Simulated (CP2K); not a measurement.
# A workflow on C7H9N (3,5-Dimethylpyridine)

Wanted: a geometry optimisation (DFTB3-DIAG-D3(BJ)), then a geometry optimisation (DFTB3-DIAG-D3(BJ)), then a structure relaxation (DFTB3-DIAG-D3(BJ)), then a band of images between two shapes (DFTB3-DIAG-D3(BJ)) of C7H9N (3,5-Dimethylpyridine). 

The calculation is run with CP2K 2026.2.

4 further runs of the same task are left out: 3 that didn't finish, 1 set aside as unsound or not needed.

**1. The molecule**

C7H9N: 17 atoms, total charge 0, spin state singlet. SMILES: `Cc1cncc(C)c1`. The shape is that of a GFN2-xTB optimisation. The run starts from this shape.

Some bond lengths: C1–C2 1.496 Å, C2–C3 1.391 Å, C3–N4 1.320 Å, N4–C5 1.320 Å, C5–C6 1.391 Å, C6–C7 1.496 Å, C2–C8 1.389 Å, C6–C8 1.389 Å, C1–H9 1.088 Å, C1–H10 1.087 Å, C1–H11 1.091 Å, C3–H12 1.083 Å, C5–H13 1.083 Å, C7–H14 1.091 Å, C7–H15 1.088 Å, C7–H16 1.088 Å. Some angles: C1–C2–C3 121.4°, C1–C2–C8 121.6°, C3–C2–C8 117.0°, C2–C3–N4 123.7°, C3–N4–C5 118.4°, N4–C5–C6 123.7°, C5–C6–C7 121.5°, C5–C6–C8 117.0°, C7–C6–C8 121.5°, C2–C8–C6 120.2°.

**2. A geometry optimisation at DFTB3-DIAG-D3(BJ) (run 1)**

Contents of calc.inp:

```
&FORCE_EVAL
  METHOD QS
  &DFT
    &QS
      METHOD DFTB
      EPS_DEFAULT 1.0E-10
      &DFTB
        SELF_CONSISTENT T
        DIAGONAL_DFTB3 T
        HB_SR_GAMMA T
        DISPERSION T
        &PARAMETER
          PARAM_FILE_PATH DFTB/scc
          PARAM_FILE_NAME scc_parameter
          UFF_FORCE_FIELD uff_table
          DISPERSION_TYPE D3(BJ)
          DISPERSION_PARAMETER_FILE dftd3.dat
          D3BJ_SCALING 1.0 0.5719 0.5883 3.6017
        &END
      &END
    &END
    &POISSON
      PERIODIC NONE
      POISSON_SOLVER ANALYTIC
    &END
    &SCF
      SCF_GUESS ATOMIC
      EPS_SCF 1.0E-07
      MAX_SCF 40
      &OT
        MINIMIZER CG
        PRECONDITIONER FULL_SINGLE_INVERSE
      &END
      &OUTER_SCF
        EPS_SCF 1.0E-07
        MAX_SCF 10
      &END
    &END
    &PRINT
      &MOMENTS
        PERIODIC F
        REFERENCE COM
        MAX_MOMENT 1
      &END
      &MULLIKEN OFF
      &END
      &HIRSHFELD OFF
      &END
    &END
  &END
  &SUBSYS
    &CELL
      ABC 15.7 15.8 12
      PERIODIC NONE
    &END
    &COORD
      UNIT bohr
      C      2.5680811    -4.2085146     0.2022574
      C      1.6835003    -1.5325490    -0.0253979
      C      3.3741438     0.4421392    -0.4203696
      N      2.6914235     2.8358931    -0.5934685
      C      0.2691915     3.3970473    -0.3831042
      C     -1.6145631     1.6053223     0.0101289
      C     -4.3381876     2.3424289     0.1878766
      C     -0.8555924    -0.9013049     0.1886136
      H      1.1497094    -5.5121232    -0.5161598
      H      4.3225217    -4.4862665    -0.8307614
      H      2.9120680    -4.6679637     2.1817077
      H      5.3800692     0.0830157    -0.6104382
      H     -0.1910702     5.3857572    -0.5320902
      H     -5.2084631     2.2707138    -1.6796453
      H     -5.3656506     1.0564325     1.4197323
      H     -4.5294657     4.2586112     0.9058213
      H     -2.2476780    -2.3686772     0.4952783
    &END
    &TOPOLOGY
      &CENTER_COORDINATES
      &END
    &END
    &KIND C
      DFTB3_PARAM -0.1492
    &END
    &KIND N
      DFTB3_PARAM -0.1535
    &END
    &KIND H
      DFTB3_PARAM -0.1857
    &END
  &END
&END

&MOTION
  &GEO_OPT
    OPTIMIZER LBFGS
    MAX_ITER 100
    MAX_FORCE 4.5E-04
    RMS_FORCE 3.0E-04
  &END
  &PRINT
    &TRAJECTORY
      &EACH
        GEO_OPT 1
      &END
    &END
    &FORCES ON
      &EACH
        GEO_OPT 1
      &END
    &END
    &RESTART OFF
    &END
    &RESTART_HISTORY OFF
    &END
  &END
&END

&GLOBAL
  PROJECT_NAME calc
  RUN_TYPE GEO_OPT
  PRINT_LEVEL LOW
&END
```

On the command line:

```sh
$ OMP_NUM_THREADS=1 cp2k.psmp -i calc.inp -o calc.out
```

The program printed:

```text
CP2K| version string:                                       CP2K version 2026.2
[...]
 GLOBAL| Method name                                                        CP2K
[...]
 GLOBAL| Run type                                                        GEO_OPT
[...]
 *** WARNING in qs_kind_types.F:2297 :: Information provided in the input ***
 *** file regarding BASIS for KIND <C> will be ignored!                   ***
 *** WARNING in qs_kind_types.F:2297 :: Information provided in the input ***
 *** file regarding BASIS for KIND <N> will be ignored!                   ***
 *** WARNING in qs_kind_types.F:2297 :: Information provided in the input ***
 *** file regarding BASIS for KIND <H> will be ignored!                   ***
[...]
                             - Atoms:                                         17
[...]
                             - Spherical basis functions:                     41
[...]
 Number of electrons:                                                         42
[...]
     1 OT CG       0.80E-01    0.0     0.19726072       -13.0686192574 -1.31E+01
[...]
  *** SCF run converged in    12 steps ***
[...]
 ENERGY| Total FORCE_EVAL ( QS ) energy [hartree]            -17.816678828947392
[...]
 OPT| Step number                                                              1
[...]
 OPT| Total energy [hartree]                                      -17.8185677590
[...]
 OPT| Step number                                                              9
[...]
 OPT| Total energy [hartree]                                      -17.8201220386
[...]
 OPT| Step number                                                             10
[...]
 OPT| Total energy [hartree]                                      -17.8201227334
[...]
 ***                    GEOMETRY OPTIMIZATION COMPLETED                      ***
[...]
     8 OT CG       0.18E+00    0.0     0.00000003       -17.8201227334 -9.24E-13
  *** SCF run converged in     8 steps ***
[...]
 TB_DIPOLE| Moment [Debye]         -1.06993417      -1.12593810       0.23555678
 TB_DIPOLE| Derivative [a.u.]       0.00000000       0.00000000       0.00000000
 ENERGY| Total FORCE_EVAL ( QS ) energy [hartree]            -17.820122733436499
[...]
```

Run time: 6.9 s. Hardware: 1 thread of Intel Xeon Platinum 8259CL at 2.50GHz (Skylake/Cascade Lake), shared host; peak memory 0.19 GiB.

Steps, from the record of the run:

| step | energy from the first frame kept (eV) | largest force (eV/Å) |
| --- | --- | --- |
| 1 | 0.0000 | 0.7388 |
| 2 | -0.0275 | 0.3522 |
| 3 | -0.0396 | 0.2307 |
| 4 | -0.0398 | 0.3063 |
| 5 | -0.0408 | 0.1008 |
| 6 | -0.0412 | 0.0680 |
| 7 | -0.0420 | 0.1019 |
| 8 | -0.0423 | 0.0585 |
| 9 | -0.0423 | 0.0291 |
| 10 | -0.0423 | 0.0076 |
| 11 | -0.0423 | 0.0076 |

After the run. Some bond lengths: C1–C2 1.493 Å, C2–C3 1.405 Å, C3–N4 1.337 Å, N4–C5 1.337 Å, C5–C6 1.405 Å, C6–C7 1.493 Å, C2–C8 1.399 Å, C6–C8 1.399 Å, C1–H9 1.095 Å, C1–H10 1.095 Å, C1–H11 1.099 Å, C3–H12 1.108 Å, C5–H13 1.108 Å, C7–H14 1.099 Å, C7–H15 1.095 Å, C7–H16 1.095 Å. Some angles: C1–C2–C3 120.9°, C1–C2–C8 121.0°, C3–C2–C8 118.1°, C2–C3–N4 122.8°, C3–N4–C5 118.9°, N4–C5–C6 122.8°, C5–C6–C7 120.9°, C5–C6–C8 118.1°, C7–C6–C8 121.0°, C2–C8–C6 119.3°.

**3. A geometry optimisation at DFTB3-DIAG-D3(BJ) (run 2)**

Contents of molecule.inp:

```
&GLOBAL
   PROJECT_NAME molecule
   RUN_TYPE GEO_OPT
   PRINT_LEVEL LOW
&END

&FORCE_EVAL
   METHOD Quickstep
   &DFT
      &QS
         METHOD DFTB
         EPS_DEFAULT 1.0E-10
         &DFTB
            SELF_CONSISTENT T
            DIAGONAL_DFTB3 T
            HB_SR_GAMMA T
            DISPERSION T
            &PARAMETER
               PARAM_FILE_PATH DFTB/scc
               PARAM_FILE_NAME scc_parameter
               UFF_FORCE_FIELD uff_table
               DISPERSION_TYPE D3(BJ)
               DISPERSION_PARAMETER_FILE dftd3.dat
               D3BJ_SCALING 1.0 0.5719 0.5883 3.6017
            &END
         &END
      &END
      &POISSON
         PERIODIC NONE
         POISSON_SOLVER ANALYTIC
      &END
      # SCF settings
      &SCF
         SCF_GUESS ATOMIC
         EPS_SCF 1.0E-07
         MAX_SCF 100
         ADDED_MOS 2
         &DIAGONALIZATION
            ALGORITHM STANDARD
         &END
         &MIXING
            METHOD BROYDEN_MIXING
            ALPHA 0.4
            NBUFFER 8
         &END
         &SMEAR ON
            METHOD FERMI_DIRAC
            ELECTRONIC_TEMPERATURE [K] 300
         &END
      &END
      &PRINT
         &MOMENTS
            PERIODIC F
            REFERENCE COM
            MAX_MOMENT 1
         &END
         &MULLIKEN OFF
         &END
         &HIRSHFELD OFF
         &END
      &END
   &END
   &SUBSYS
      # vacuum box
      &CELL
         ABC 16 12.4 15.1
         PERIODIC NONE
      &END
      &COORD
         UNIT bohr
         C      3.9298026     1.9603244    -4.5138187
         C      2.3502694     1.4609548    -2.2223557
         C      3.3471188     0.2657616    -0.1030449
         N      2.0213493    -0.2524939     1.9463140
         C     -0.3870178     0.3982787     1.9974934
         C     -1.6145631     1.6053223     0.0101289
         C     -4.3381876     2.3424289     0.1878766
         C     -0.1860964     2.1312652    -2.1285478
         H      3.3121022     3.6725221    -5.4699143
         H      5.9115717     2.1508126    -4.0052481
         H      3.7579850     0.3920917    -5.8400039
         H      5.3125530    -0.3023486    -0.0469068
         H     -1.3914167    -0.0742020     3.7170705
         H     -5.2084631     2.2707138    -1.6796453
         H     -5.3656506     1.0564325     1.4197323
         H     -4.5294657     4.2586112     0.9058213
         H     -1.0521485     3.0672920    -3.7282142
      &END
      &TOPOLOGY
         &CENTER_COORDINATES
         &END
      &END
      &KIND C
         DFTB3_PARAM -0.1492
      &END
      &KIND N
         DFTB3_PARAM -0.1535
      &END
      &KIND H
         DFTB3_PARAM -0.1857
      &END
   &END
&END

&MOTION
   &GEO_OPT
      OPTIMIZER LBFGS
      MAX_ITER 100
      MAX_FORCE 4.5E-04
      RMS_FORCE 3.0E-04
   &END
   # extra output
   &PRINT
      &TRAJECTORY
         &EACH
            GEO_OPT 1
         &END
      &END
      &FORCES ON
         &EACH
            GEO_OPT 1
         &END
      &END
      &RESTART OFF
      &END
      &RESTART_HISTORY OFF
      &END
   &END
&END
```

On the command line:

```sh
$ OMP_NUM_THREADS=1 cp2k.psmp -i molecule.inp > molecule.out 2>&1
```

The program printed:

```text
CP2K| version string:                                       CP2K version 2026.2
 CP2K| Input file name                                              molecule.inp

[... 11 lines left out ...]
 GLOBAL| CPU model name           Intel(R) Xeon(R) Platinum 8259CL CPU @ 2.50GHz
[... 7 lines left out ...]
 *** WARNING in qs_kind_types.F:2297 :: Information provided in the input ***
[... 103 lines left out ...]
  Step     Update method      Time    Convergence         Total energy    Change
[... 108 lines left out ...]
  Core Hamiltonian energy:                                     -1.91878024213696
[... 1 line left out ...]
  Electronic energy:                                           43.78701271787778
[... 1 line left out ...]
  DFTB3 3rd order energy:                                      -0.56426743000633
[... 1 line left out ...]
  Fermi energy:                                                -0.31479678246705
[... 1 line left out ...]
  Total energy:                                                41.89167229301418
  Total energy (extrapolated to T->0):                         41.89167229301429

 *******************************************************************************
 *   ___                                                                       *
 *  /   \                                                                      *
 * [ABORT]                                                                     *
 *  \___/     SCF run NOT converged. To continue the calculation regardless,   *
 *    |             please set the keyword IGNORE_CONVERGENCE_FAILURE.         *
 *  O/|                                                                        *
 * /| |                                                                        *
 * / \                                                            qs_scf.F:702 *
 *******************************************************************************

 ===== Routine Calling Stack =====

            8 scf_env_do_scf
            7 qs_energies
            6 qs_forces
            5 cp_eval_at
            4 cp_opt_gopt_step
            3 geoopt_lbfgs
            2 cp_geo_opt
            1 CP2K
```

It took 1.9 s on 1 thread of Intel Xeon Platinum 8259CL at 2.50GHz (Skylake/Cascade Lake), shared host; peak memory 0.19 GiB.

The run stopped without converging.

**4. A geometry optimisation at DFTB3-DIAG-D3(BJ) (run 3)**

Contents of run.inp:

```
&GLOBAL
 PROJECT run
 RUN_TYPE GEO_OPT
 PRINT_LEVEL LOW
&END GLOBAL
&FORCE_EVAL
 METHOD QUICKSTEP
 &DFT
  CHARGE 0
  MULTIPLICITY 1
  &QS
   METHOD DFTB
   EPS_DEFAULT 1.0E-10
   &DFTB
    SELF_CONSISTENT T
    DIAGONAL_DFTB3 T
    HB_SR_GAMMA T
    DISPERSION T
    &PARAMETER
     PARAM_FILE_PATH DFTB/scc
     PARAM_FILE_NAME scc_parameter
     UFF_FORCE_FIELD uff_table
     DISPERSION_TYPE D3(BJ)
     DISPERSION_PARAMETER_FILE dftd3.dat
     D3BJ_SCALING 1.0 0.5719 0.5883 3.6017
    &END PARAMETER
   &END DFTB
  &END QS
  &POISSON
   PERIODIC NONE
   POISSON_SOLVER ANALYTIC
  &END POISSON
  &SCF
   SCF_GUESS ATOMIC
   EPS_SCF 1.0E-07
   MAX_SCF 40
   &OT ON
    MINIMIZER CG
    PRECONDITIONER FULL_SINGLE_INVERSE
   &END OT
   &OUTER_SCF
    EPS_SCF 1.0E-07
    MAX_SCF 10
   &END OUTER_SCF
  &END SCF
  &PRINT
   &MOMENTS
    PERIODIC F
    REFERENCE COM
    MAX_MOMENT 1
   &END MOMENTS
   &MULLIKEN OFF
   &END MULLIKEN
   &HIRSHFELD OFF
   &END HIRSHFELD
  &END PRINT
 &END DFT
 &SUBSYS
  &CELL
   ABC [angstrom] 16 12.4 15.1
   PERIODIC NONE
  &END CELL
  &COORD
   UNIT bohr
   C      3.9298026     1.9603244    -4.5138187
   C      2.3502694     1.4609548    -2.2223557
   C      3.3471188     0.2657616    -0.1030449
   N      2.0213493    -0.2524939     1.9463140
   C     -0.3870178     0.3982787     1.9974934
   C     -1.6145631     1.6053223     0.0101289
   C     -4.3381876     2.3424289     0.1878766
   C     -0.1860964     2.1312652    -2.1285478
   H      3.3121022     3.6725221    -5.4699143
   H      5.9115717     2.1508126    -4.0052481
   H      3.7579850     0.3920917    -5.8400039
   H      5.3125530    -0.3023486    -0.0469068
   H     -1.3914167    -0.0742020     3.7170705
   H     -5.2084631     2.2707138    -1.6796453
   H     -5.3656506     1.0564325     1.4197323
   H     -4.5294657     4.2586112     0.9058213
   H     -1.0521485     3.0672920    -3.7282142
  &END COORD
  &TOPOLOGY
   &CENTER_COORDINATES
   &END CENTER_COORDINATES
  &END TOPOLOGY
  &KIND C
   DFTB3_PARAM -0.1492
  &END KIND
  &KIND N
   DFTB3_PARAM -0.1535
  &END KIND
  &KIND H
   DFTB3_PARAM -0.1857
  &END KIND
 &END SUBSYS
&END FORCE_EVAL
&MOTION
 &GEO_OPT
  OPTIMIZER LBFGS
  MAX_ITER 100
  MAX_FORCE 4.5E-04
  RMS_FORCE 3.0E-04
 &END GEO_OPT
 &PRINT
  &TRAJECTORY
   &EACH
    GEO_OPT 1
   &END EACH
  &END TRAJECTORY
  &FORCES ON
   &EACH
    GEO_OPT 1
   &END EACH
  &END FORCES
  &RESTART OFF
  &END RESTART
  &RESTART_HISTORY OFF
  &END RESTART_HISTORY
 &END PRINT
&END MOTION
```

On the command line:

```sh
$ OMP_NUM_THREADS=1 cp2k.psmp run.inp > run.out
```

The program printed:

```text
CP2K| version string:                                       CP2K version 2026.2
[...]
 GLOBAL| Method name                                                        CP2K
[...]
 GLOBAL| Run type                                                        GEO_OPT
[...]
 *** WARNING in qs_kind_types.F:2297 :: Information provided in the input ***
 *** file regarding BASIS for KIND <C> will be ignored!                   ***
 *** WARNING in qs_kind_types.F:2297 :: Information provided in the input ***
 *** file regarding BASIS for KIND <N> will be ignored!                   ***
 *** WARNING in qs_kind_types.F:2297 :: Information provided in the input ***
 *** file regarding BASIS for KIND <H> will be ignored!                   ***
[...]
                             - Atoms:                                         17
[...]
                             - Spherical basis functions:                     41
[...]
 Number of electrons:                                                         42
[...]
     1 OT CG       0.80E-01    0.0     0.18800678       -12.5430023244 -1.25E+01
[...]
  *** SCF run converged in     6 steps ***
[...]
 ENERGY| Total FORCE_EVAL ( QS ) energy [hartree]            -17.816593413397399
[...]
 OPT| Step number                                                              1
[...]
 OPT| Total energy [hartree]                                      -17.8185312175
[...]
 OPT| Step number                                                              8
[...]
 OPT| Total energy [hartree]                                      -17.8201138509
[...]
 OPT| Step number                                                              9
[...]
 OPT| Total energy [hartree]                                      -17.8201158986
[...]
 ***                    GEOMETRY OPTIMIZATION COMPLETED                      ***
[...]
     8 OT CG       0.17E+00    0.0     0.00000005       -17.8201158986 -2.07E-12
  *** SCF run converged in     8 steps ***
[...]
 TB_DIPOLE| Moment [Debye]         -0.66717858       0.71406037      -1.23114597
 TB_DIPOLE| Derivative [a.u.]       0.00000000       0.00000000       0.00000000
 ENERGY| Total FORCE_EVAL ( QS ) energy [hartree]            -17.820115898552768
[...]
```

It took 6.6 s on 1 thread of Intel Xeon Platinum 8259CL at 2.50GHz (Skylake/Cascade Lake), shared host; peak memory 0.19 GiB.

Step by step:

| step | energy from the first frame kept (eV) | largest force (eV/Å) |
| --- | --- | --- |
| 1 | 0.0000 | 0.7388 |
| 2 | -0.0277 | 0.3575 |
| 3 | -0.0401 | 0.2713 |
| 4 | -0.0411 | 0.0981 |
| 5 | -0.0415 | 0.0945 |
| 6 | -0.0427 | 0.0726 |
| 7 | -0.0430 | 0.1062 |
| 8 | -0.0431 | 0.0590 |
| 9 | -0.0431 | 0.0142 |
| 10 | -0.0431 | 0.0142 |

After the run. Some bond lengths: C1–C2 1.493 Å, C2–C3 1.405 Å, C3–N4 1.337 Å, N4–C5 1.337 Å, C5–C6 1.405 Å, C6–C7 1.493 Å, C2–C8 1.399 Å, C6–C8 1.399 Å, C1–H9 1.095 Å, C1–H10 1.095 Å, C1–H11 1.099 Å, C3–H12 1.108 Å, C5–H13 1.108 Å, C7–H14 1.095 Å, C7–H15 1.095 Å, C7–H16 1.099 Å. Some angles: C1–C2–C3 120.9°, C1–C2–C8 121.0°, C3–C2–C8 118.1°, C2–C3–N4 122.8°, C3–N4–C5 119.0°, N4–C5–C6 122.7°, C5–C6–C7 121.1°, C5–C6–C8 118.1°, C7–C6–C8 120.8°, C2–C8–C6 119.3°.

[end of part 1 of 2]
